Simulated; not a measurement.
**ClFH3MgN: a reaction over two bond lengths**

A grid of calculations on ClFH₃MgN, to see where the energy is lowest and how it rises around there.

The runs use an electronic-structure code; RKS CAM-B3LYP-D4/def2-SVP.

**1. Reference run: ClFH3MgN, relaxed**

input.yaml reads:

```yaml
crystal:
  periodic: [false, false, false]
  atoms:
    - { symbol: Mg, position_ang: [-0.190816, -1.269118, -0.545552] }
    - { symbol: F, position_ang: [-1.129368, -0.349439, 1.400113] }
    - { symbol: Cl, position_ang: [-0.123523, -3.071048, -1.814385] }
    - { symbol: H, position_ang: [-0.428134, 0.529747, 0.95958] }
    - { symbol: "N", position_ang: [0.423805, 1.047597, 0.069064] }
    - { symbol: H, position_ang: [0.082756, 1.844064, -0.480529] }
    - { symbol: H, position_ang: [1.36538, 1.268198, 0.411808] }
basis:
  gaussian: { orbitals: def2-SVP }
hamiltonian:
  xc: { name: CAM-B3LYP }
  dispersion: d4
output:
  forces: true
relax:
  f_tol: 0.02
  max_steps: 120
  constraints:
    - { distance: [0, 4] }
    - { distance: [1, 3] }
    - { distance: [0, 1] }
    - { distance: [3, 4] }
  escape_saddle: false
```

Run with:

```sh
$ dft run input.yaml --threads 1 --pin off --max-ram 2560MiB --backend cpu --events-out ev --progress --plain --runs-dir out
```

Log, cut to the lines that bear on the results:

```text
Warning: RAYON_NUM_THREADS=1 ignored (pool sized by the plan → 1); use --threads N
[...]
Functional definition: CAM-B3LYP
[...]
786 factors; integrals over basis functions are off by at most 2.7e-4 eV
274 factors; integrals over basis functions are off by at most 3.2e-6 eV
[...]
mean field -22215.88870746 eV, -816.4188515290 hartree, gradient 5.2e-5 eV, S^2 0.000000; 0 other end points of the search recorded, 0 dependent functions left out
[...]
reference -22215.88883579 eV, -816.4188562450 hartree; 24, 24 occupied and 55, 55 virtual orbitals, 786 factors
relax step   1: F+E_penalty+E_count = -22215.96253491 eV  Δ(F+E_penalty+E_count) = +0.000e0 eV  max|allowed force component| = 3.413e-1 eV/Å  Δτ_max = 0.0000 Å  (27 SCF iters, accepted)
[...]
relax step   2: F+E_penalty+E_count = -22215.96895327 eV  Δ(F+E_penalty+E_count) = -6.418e-3 eV  max|allowed force component| = 7.505e-2 eV/Å  Δτ_max = 0.0113 Å  (33 SCF iters, accepted)
[...]
relax step   3: F+E_penalty+E_count = -22215.96937991 eV  Δ(F+E_penalty+E_count) = -4.266e-4 eV  max|allowed force component| = 1.135e-2 eV/Å  Δτ_max = 0.0064 Å  (25 SCF iters, accepted)
  distance Mg 0 - N 4 held at 2.474405 Å   reaction = +1.9157e0 eV/Å
  distance F 1 - H 3 held at 1.207794 Å   reaction = +6.2119e-2 eV/Å
  distance Mg 0 - F 1 held at 2.347829 Å   reaction = +1.8410e0 eV/Å
  distance H 3 - N 4 held at 1.336782 Å   reaction = +1.5661e0 eV/Å
786 factors; integrals over basis functions are off by at most 2.6e-4 eV
274 factors; integrals over basis functions are off by at most 3.2e-6 eV
[...]
mean field -22215.89523917 eV, -816.4190915647 hartree, gradient 2.1e-5 eV, S^2 0.000000; 1 other end points of the search recorded, 0 dependent functions left out
[...]
reference -22215.89536755 eV, -816.4190962826 hartree; 24, 24 occupied and 55, 55 virtual orbitals, 786 factors
Total energy: -22215.96950830 eV, -816.4218209049 hartree
Atom 0 at    -0.193653    -1.274883    -0.547083 Å, force    -0.247935     2.522932     1.998135 eV/Å
Atom 1 at    -1.126001    -0.346868     1.397607 Å, force     0.767984    -0.677201    -1.548138 eV/Å
Atom 2 at    -0.121348    -3.055206    -1.807040 Å, force     0.001689    -0.003135    -0.004767 eV/Å
Atom 3 at    -0.424921     0.532388     0.956969 Å, force     0.963969     0.557398    -1.023968 eV/Å
Atom 4 at     0.426926     1.041828     0.061529 Å, force    -1.478793    -2.387112     0.576552 eV/Å
Atom 5 at     0.083582     1.836165    -0.474076 Å, force    -0.009639    -0.001531    -0.001627 eV/Å
Atom 6 at     1.355514     1.266578     0.412193 Å, force     0.002725    -0.011352     0.003813 eV/Å
Dipole moment:     0.293433     0.480269    -0.111852 e Å
```

Run time: 13 s. Hardware: 1 thread of Arm Neoverse V1, shared host; peak memory 0.18 GiB.

Relaxation path:

```tsv
step	energy from step 1 (eV)	largest force component (eV/Å)
1	0.0000	0.3413
2	-0.0064	0.0750
3	-0.0068	0.0114
```

Close pairs (by a distance rule), those that changed most:

```tsv
bond	before (Å)	after (Å)	change (Å)
Mg1–Cl3	2.205	2.182	-0.023
N5–H6	1.026	1.018	-0.008
N5–H7	1.026	1.018	-0.008
Mg1–F2	2.348	2.348	+0.000
Mg1–N5	2.474	2.474	+0.000
```

**2. Plan of the scan**

- distance F2–H4 (bond that forms): 10 values from 0.819 to 2.019 Å
- distance H4–N5 (bond that breaks): 10 values from 0.918 to 2.118 Å

Relaxed at each point: all other coordinates. Energies count from a guessed transition structure relaxed with its forming and breaking bonds held. Points are written as (first, second).

Of the runs on the grid, 3 are shown in the steps below; the others differ only in the two coordinates.

**3. The run at (0.896 Å, 1.494 Å)**

input.yaml reads:

```yaml
crystal:
  periodic: [false, false, false]
  atoms:
    - { symbol: Mg, position_ang: [-0.109343, -0.944728, -0.453694] }
    - { symbol: F, position_ang: [-1.032464, -0.391868, 1.233765] }
    - { symbol: Cl, position_ang: [-0.148339, -2.811675, -1.610356] }
    - { symbol: H, position_ang: [-0.549661, 0.326883, 1.003297] }
    - { symbol: "N", position_ang: [0.402772, 0.924141, 0.01933] }
    - { symbol: H, position_ang: [0.097409, 1.727466, -0.528888] }
    - { symbol: H, position_ang: [1.339727, 1.16978, 0.336644] }
basis:
  gaussian: { orbitals: def2-SVP }
hamiltonian:
  xc: { name: CAM-B3LYP }
  dispersion: d4
output:
  forces: true
relax:
  f_tol: 0.02
  max_steps: 50
  escape_saddle: false
  constraints: [{ distance: [1, 3] }, { distance: [3, 4] }]
scf:
  lower_state_search: "off"
```

Run with:

```sh
$ dft run input.yaml --threads 1 --pin off --max-ram 2560MiB --backend cpu --events-out ev --progress --plain --runs-dir out
```

Log, cut to the lines that bear on the results:

```text
Warning: RAYON_NUM_THREADS=1 ignored (pool sized by the plan → 1); use --threads N
[...]
[... 1 set-up line as earlier in the session ...]
[...]
780 factors; integrals over basis functions are off by at most 2.8e-4 eV
274 factors; integrals over basis functions are off by at most 2.4e-6 eV
[...]
mean field -22216.16873656 eV, -816.4291424087 hartree, gradient 2.3e-6 eV, S^2 0.000000; 0 other end points of the search recorded, 0 dependent functions left out
[...]
reference -22216.16885969 eV, -816.4291469335 hartree; 24, 24 occupied and 55, 55 virtual orbitals, 780 factors
relax step   1: F+E_penalty+E_count = -22216.25159460 eV  Δ(F+E_penalty+E_count) = +0.000e0 eV  max|allowed force component| = 2.195e-1 eV/Å  Δτ_max = 0.0000 Å  (15 SCF iters, accepted)
[...]
  distance F 1 - H 3 held at 0.896001 Å   reaction = -7.1504e0 eV/Å
  distance H 3 - N 4 held at 1.494000 Å   reaction = -8.3359e-1 eV/Å
Total energy: -22216.26030075 eV, -816.4325073305 hartree
Atom 0 at    -0.079799    -0.928260    -0.486471 Å, force     0.010283     0.012735    -0.004436 eV/Å
Atom 1 at    -1.037176    -0.393755     1.239258 Å, force    -3.874692    -5.710307     1.888023 eV/Å
Atom 2 at    -0.162441    -2.822250    -1.595441 Å, force    -0.000387     0.008734     0.006167 eV/Å
Atom 3 at    -0.552944     0.322455     1.003925 Å, force     3.339176     5.368352    -1.333977 eV/Å
Atom 4 at     0.400039     0.926309     0.024527 Å, force     0.529408     0.321538    -0.560687 eV/Å
Atom 5 at     0.092720     1.728320    -0.525865 Å, force     0.003078    -0.002153     0.004694 eV/Å
Atom 6 at     1.339702     1.167181     0.340164 Å, force    -0.006865     0.001100     0.000217 eV/Å
Dipole moment:     0.173926     0.650848     0.170987 e Å
Checks for a lower state left out: stability, starts, cluster_reference, orbital_swaps, neighbouring_geometries, increment
```

Wall time 7.8 s (1 thread of Arm Neoverse V1, shared host); peak memory 0.15 GiB.

The steps of the relaxation:

```tsv
step	energy from step 1 (eV)	largest force component (eV/Å)
1	0.0000	0.2195
2	-0.0043	0.1608
3	-0.0086	0.0154
```

Distances of close pairs at the start and the end, largest changes first:

```tsv
bond	before (Å)	after (Å)	change (Å)
Mg1–F2	2.001	2.045	+0.043
Mg1–H4	1.983	2.002	+0.019
Mg1–N5	1.995	1.983	-0.012
N5–H7	1.019	1.020	+0.001
N5–H6	1.019	1.020	+0.001
Mg1–Cl3	2.197	2.196	-0.000
F2–H4	0.896	0.896	+0.000
```

Energy on the map's scale: −7 kcal/mol.

**4. Point (0.896 Å, 2.118 Å)**

input.yaml reads:

```yaml
crystal:
  periodic: [false, false, false]
  atoms:
    - { symbol: Mg, position_ang: [-0.041074, -0.835486, -0.481269] }
    - { symbol: F, position_ang: [-1.14204, -0.616681, 1.245087] }
    - { symbol: Cl, position_ang: [-0.181127, -2.765843, -1.532542] }
    - { symbol: H, position_ang: [-0.823192, 0.216741, 1.326078] }
    - { symbol: "N", position_ang: [0.523981, 0.983489, -0.117233] }
    - { symbol: H, position_ang: [0.208152, 1.78935, -0.653913] }
    - { symbol: H, position_ang: [1.455399, 1.228429, 0.213888] }
basis:
  gaussian: { orbitals: def2-SVP }
hamiltonian:
  xc: { name: CAM-B3LYP }
  dispersion: d4
output:
  forces: true
relax:
  f_tol: 0.02
  max_steps: 50
  escape_saddle: false
  constraints: [{ distance: [1, 3] }, { distance: [3, 4] }]
scf:
  lower_state_search: "off"
```

Run with:

```sh
$ dft run input.yaml --threads 1 --pin off --max-ram 2560MiB --backend cpu --events-out ev --progress --plain --runs-dir out
```

Log, cut to the lines that bear on the results:

```text
Warning: RAYON_NUM_THREADS=1 ignored (pool sized by the plan → 1); use --threads N
[...]
[... 1 set-up line as earlier in the session ...]
[...]
778 factors; integrals over basis functions are off by at most 4.0e-4 eV
274 factors; integrals over basis functions are off by at most 2.3e-6 eV
[...]
mean field -22216.08325080 eV, -816.4260008649 hartree, gradient 3.1e-6 eV, S^2 0.000000; 0 other end points of the search recorded, 0 dependent functions left out
[...]
reference -22216.08337649 eV, -816.4260054837 hartree; 24, 24 occupied and 55, 55 virtual orbitals, 778 factors
relax step   1: F+E_penalty+E_count = -22216.16736576 eV  Δ(F+E_penalty+E_count) = +0.000e0 eV  max|allowed force component| = 1.476e-1 eV/Å  Δτ_max = 0.0000 Å  (15 SCF iters, accepted)
[...]
  distance F 1 - H 3 held at 0.896000 Å   reaction = -3.6319e0 eV/Å
  distance H 3 - N 4 held at 2.118000 Å   reaction = +4.2688e-1 eV/Å
Total energy: -22216.17151918 eV, -816.4292446678 hartree
Atom 0 at    -0.017735    -0.824314    -0.508204 Å, force    -0.001485    -0.009374    -0.004789 eV/Å
Atom 1 at    -1.142876    -0.623587     1.240826 Å, force    -1.288626    -3.377240    -0.335709 eV/Å
Atom 2 at    -0.198238    -2.774875    -1.512763 Å, force     0.000465     0.001386     0.000498 eV/Å
Atom 3 at    -0.824780     0.209928     1.323789 Å, force     1.561674     3.537043     0.046244 eV/Å
Atom 4 at     0.523178     0.987953    -0.112738 Å, force    -0.270222    -0.147997     0.293739 eV/Å
Atom 5 at     0.205301     1.793492    -0.649052 Å, force    -0.000608    -0.001936     0.000164 eV/Å
Atom 6 at     1.455248     1.231402     0.218240 Å, force    -0.001198    -0.001881    -0.000148 eV/Å
Dipole moment:     0.043415     0.719316     0.403989 e Å
Checks for a lower state left out: stability, starts, cluster_reference, orbital_swaps, neighbouring_geometries, increment
```

Wall time 17 s (1 thread of Arm Neoverse V1, shared host); peak memory 0.15 GiB.

Along the way:

```tsv
step	energy from step 1 (eV)	largest force component (eV/Å)
1	0.0000	0.1476
2	-0.0022	0.0956
3	-0.0029	0.0478
4	-0.0034	0.0431
5	-0.0039	0.0585
6	-0.0040	0.0094
```

Close pairs (by a distance rule), those that changed most:

```tsv
bond	before (Å)	after (Å)	change (Å)
Mg1–F2	2.059	2.089	+0.030
Mg1–N5	1.939	1.932	-0.007
Mg1–Cl3	2.203	2.201	-0.001
N5–H7	1.018	1.019	+0.000
N5–H6	1.018	1.019	+0.000
F2–H4	0.896	0.896	+0.000
```

Energy on the map's scale: −4.7 kcal/mol.

**5. Grid point (2.019 Å, 0.995 Å)**

input.yaml reads:

```yaml
crystal:
  periodic: [false, false, false]
  atoms:
    - { symbol: Mg, position_ang: [-0.408112, -1.127639, -0.142988] }
    - { symbol: F, position_ang: [-1.272076, -0.716754, 1.36745] }
    - { symbol: Cl, position_ang: [0.088151, -2.532407, -1.768121] }
    - { symbol: H, position_ang: [-0.195823, 0.919865, 0.878045] }
    - { symbol: "N", position_ang: [0.35242, 0.860074, 0.049866] }
    - { symbol: H, position_ang: [0.092951, 1.579678, -0.626015] }
    - { symbol: H, position_ang: [1.342585, 1.017182, 0.24186] }
basis:
  gaussian: { orbitals: def2-SVP }
hamiltonian:
  xc: { name: CAM-B3LYP }
  dispersion: d4
output:
  forces: true
relax:
  f_tol: 0.02
  max_steps: 50
  escape_saddle: false
  constraints: [{ distance: [1, 3] }, { distance: [3, 4] }]
scf:
  lower_state_search: "off"
```

Run with:

```sh
$ dft run input.yaml --threads 1 --pin off --max-ram 2560MiB --backend cpu --events-out ev --progress --plain --runs-dir out
```

Log, cut to the lines that bear on the results:

```text
Warning: RAYON_NUM_THREADS=1 ignored (pool sized by the plan → 1); use --threads N
[...]
[... 1 set-up line as earlier in the session ...]
[...]
779 factors; integrals over basis functions are off by at most 4.6e-4 eV
274 factors; integrals over basis functions are off by at most 2.0e-6 eV
[...]
mean field -22217.88458295 eV, -816.4921986003 hartree, gradient 6.0e-6 eV, S^2 0.000000; 0 other end points of the search recorded, 0 dependent functions left out
[...]
reference -22217.88471320 eV, -816.4922033868 hartree; 24, 24 occupied and 55, 55 virtual orbitals, 779 factors
relax step   1: F+E_penalty+E_count = -22217.96964185 eV  Δ(F+E_penalty+E_count) = +0.000e0 eV  max|allowed force component| = 2.152e-1 eV/Å  Δτ_max = 0.0000 Å  (14 SCF iters, accepted)
[...]
  distance F 1 - H 3 held at 2.019000 Å   reaction = -2.9090e-1 eV/Å
  distance H 3 - N 4 held at 0.995000 Å   reaction = -1.6670e0 eV/Å
Total energy: -22217.97862331 eV, -816.4956545197 hartree
Atom 0 at    -0.416136    -1.136362    -0.139002 Å, force     0.002172    -0.001592     0.000929 eV/Å
Atom 1 at    -1.268662    -0.705619     1.369700 Å, force    -0.157088    -0.233820     0.072656 eV/Å
Atom 2 at     0.093084    -2.527309    -1.770817 Å, force    -0.000744     0.000003    -0.000317 eV/Å
Atom 3 at    -0.184959     0.921165     0.864210 Å, force    -0.755526     0.348986     1.315316 eV/Å
Atom 4 at     0.359691     0.852029     0.034389 Å, force     0.915447    -0.106216    -1.391980 eV/Å
Atom 5 at     0.075466     1.582887    -0.618439 Å, force     0.001930    -0.005044     0.005058 eV/Å
Atom 6 at     1.341613     1.013208     0.260056 Å, force    -0.006191    -0.002316    -0.001662 eV/Å
Dipole moment:     0.439787     1.086123     0.068177 e Å
Checks for a lower state left out: stability, starts, cluster_reference, orbital_swaps, neighbouring_geometries, increment
```

It took 14 s on 1 thread of Arm Neoverse V1, shared host; peak memory 0.15 GiB.

Energy on the map's scale: −46 kcal/mol.

**6. Energy over the grid**

100 points were computed. Energies in kcal/mol, from a guessed transition structure relaxed with its forming and breaking bonds held:

| distance H4–N5 (bond that breaks) (Å) ↓, distance F2–H4 (bond that forms) (Å) → | 0.819 | 0.896 | 1.002 | 1.123 | 1.254 | 1.395 | 1.542 | 1.695 | 1.855 | 2.019 |
| --- | --- | --- | --- | --- | --- | --- | --- | --- | --- | --- |
| 2.118 | 8 | −5 | −6 | 2 | 14 | 27 | 38 | 46 | 53 | 58 |
| 1.954 | 7 | −6 | −9 | −3 | 7 | 18 | 28 | 35 | 41 | 45 |
| 1.794 | 7 | −8 | −13 | −9 | 0 | 8 | 16 | 22 | 27 | 30 |
| 1.641 | 8 | −8 | −15 | −14 | −9 | −2 | 3 | 8 | 11 | 14 |
| 1.494 | 12 | −7 | −17 | −19 | −17 | −14 | −10 | −7 | −5 | −4 |
| 1.353 | 20 | −2 | −17 | −23 | −25 | −24 | −23 | −22 | −21 | −21 |
| 1.222 | 34 | 8 | −12 | −24 | −30 | −33 | −34 | −35 | −35 | −35 |
| 1.101 | 59 | 26 | −2 | −20 | −31 | −37 | −41 | −43 | −44 | −45 |
| 0.995 | 94 | 54 | 18 | −7 | −23 | −33 | −39 | −43 | −45 | −46 |
| 0.918 | 133 | 86 | 42 | 11 | −9 | −22 | −30 | −35 | −37 | −39 |

The dipole moment (D) at each point:

```
distance H4–N5 (bond that breaks) (Å) ↓, distance F2–H4 (bond that forms) (Å) →  0.819  0.896  1.002  1.123  1.254  1.395  1.542  1.695  1.855  2.019
                                                                          2.118   3.76   3.97   4.27   4.65   5.07   5.50   5.88   6.19   6.47   6.70
                                                                          1.954   3.57   3.78   4.09   4.48   4.91   5.34   5.72   6.05   6.32   6.58
                                                                          1.794   3.40   3.60   3.93   4.33   4.77   5.18   5.57   5.90   6.21   6.47
                                                                          1.641   3.24   3.46   3.80   4.21   4.64   5.04   5.40   5.78   6.09   6.34
                                                                          1.494   3.11   3.34   3.69   4.09   4.50   4.94   5.32   5.66   5.96   6.21
                                                                          1.353   3.00   3.24   3.61   4.02   4.47   4.86   5.21   5.55   5.84   6.09
                                                                          1.222   2.93   3.19   3.55   3.95   4.38   4.76   5.11   5.43   5.71   5.94
                                                                          1.101   2.85   3.13   3.50   3.89   4.30   4.66   5.00   5.30   5.55   5.78
                                                                          0.995   2.81   3.10   3.47   3.85   4.22   4.57   4.88   5.17   5.42   5.64
                                                                          0.918   2.78   3.08   3.45   3.82   4.16   4.49   4.80   5.08   5.33   5.53
```

**7. What came out**

| quantity | value |
| --- | --- |
| lowest point | (2.019 Å, 0.995 Å), −46 kcal/mol |
| highest computed point | (0.819 Å, 0.918 Å), 180 kcal/mol above the lowest |
| dipole moment (D) | 2.78 at (0.819 Å, 0.918 Å) to 6.70 at (2.019 Å, 2.118 Å); 5.64 at the lowest point |
| time for the whole task | 22 min on 1 thread, shared host |

In words: The lowest computed point is at (2.019 Å, 0.995 Å), −46 kcal/mol from a guessed transition structure relaxed with its forming and breaking bonds held. It lies at the edge of the scanned range, so the true minimum may lie outside. The highest computed point, (0.819 Å, 0.918 Å), lies 180 kcal/mol above the lowest. The reference is spin-restricted, so regions with a bond pulled apart lie too high.
